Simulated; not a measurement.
# MgSn4Ru: a trial structure relaxed

Where does MgSn4Ru go from the start given, MgInCu4 type (F-43m, No. 216)?


Computed with an electronic-structure code (DFT PBE, scalar-relativistic, plane waves, PAW, unless a step's input says otherwise).

**1. The structure to begin with**

It takes space group F-43m (No. 216, cubic). Conventional cell: a = 7.911 Å, b = 7.911 Å, c = 7.911 Å, α = 90.00°, β = 90.00°, γ = 90.00°. Around Mg (site symmetry -43m) lie 12 Sn at 3.28 Å and 4 Ru at 3.43 Å. Around Sn (site symmetry 3m) lie 6 Sn at 2.80 Å and 3 Ru at 3.28 Å and 3 Mg at 3.28 Å. Around Ru (site symmetry -43m) lie 12 Sn at 3.28 Å and 4 Mg at 3.43 Å.

Structure file:

```cif
data_structure
_symmetry_space_group_name_H-M 'P 1'
_symmetry_Int_Tables_number 1
_cell_length_a 5.5940
_cell_length_b 5.5940
_cell_length_c 5.5940
_cell_angle_alpha 60.000
_cell_angle_beta 60.000
_cell_angle_gamma 60.000
_cell_volume 123.78
loop_
_atom_site_label
_atom_site_type_symbol
_atom_site_fract_x
_atom_site_fract_y
_atom_site_fract_z
_atom_site_occupancy
Mg1 Mg 0.00000 0.00000 0.00000 1
Sn1 Sn 0.37500 0.87500 0.37500 1
Sn2 Sn 0.37500 0.37500 0.87500 1
Sn3 Sn 0.37500 0.37500 0.37500 1
Sn4 Sn 0.87500 0.37500 0.37500 1
Ru1 Ru 0.75000 0.75000 0.75000 1
```

(A quick probe on a coarse mesh, which set the mesh and smearing, is not shown.)

**3. Coarse relaxation**

The input, input.yaml:

```yaml
crystal:
  lattice:
    - [0.0, 3.9555689638, 3.9555689638]
    - [3.9555689638, 0.0, 3.9555689638]
    - [3.9555689638, 3.9555689638, 0.0]
  atoms:
    - { symbol: Mg, position: [0.0, 0.0, 0.0] }
    - { symbol: Sn, position: [0.375, 0.875, 0.375] }
    - { symbol: Sn, position: [0.375, 0.375, 0.875] }
    - { symbol: Sn, position: [0.375, 0.375, 0.375] }
    - { symbol: Sn, position: [0.875, 0.375, 0.375] }
    - { symbol: Ru, position: [0.75, 0.75, 0.75] }
basis:
  ecutwfc: 420
kpoints:
  mp_grid: { grid: [4, 4, 4] }
hamiltonian:
  xc: pbe
scf:
  occupations: { method: gaussian, width: 0.1 }
  lower_state_search: "off"
output:
  forces: true
  stress: true
  eigenvalues: true
relax:
  adjacent_minimum: "off"
  f_tol: 0.04
  max_steps: 70
  cell: { stress_tol: 0.4 }
```

On the command line:

```
> dft run input.yaml --threads 1 --pin off --max-ram 2560MiB --backend cpu --events-out ev --progress --plain --runs-dir out
```

Further runs follow: relaxing cell and atoms.

Before running it: what results should come out?

**Answer**, as computed:

Formation energies count from the elements, computed with the same settings in runs not shown here.

```
                          quantity                                                                      value
               cell (conventional)  a = 8.491 Å, b = 8.491 Å, c = 8.491 Å, α = 90.00°, β = 90.00°, γ = 90.00°
                       space group                                                            F-43m (No. 216)
                            volume                                                              25.51 Å³/atom
                   gap on the mesh                                                               none (metal)
formation energy from the elements                                                             +0.659 eV/atom
```

The space group stayed F-43m, and from the first guess the volume went from 20.63 to 25.51 Å³/atom. The formation energy of +0.66 eV/atom is positive, so the elements lie lower than this structure; another structure of the compound can lie lower.

Wall times with 6 atoms in the input: PBE single point, 4.9 s; PBE cell relaxation (2 runs), 29 to 95 s each. They ran on one thread of Arm Neoverse V1. The times give a sense of scale, and aren't a controlled comparison. The hosts were shared with other jobs. The program was a development build.
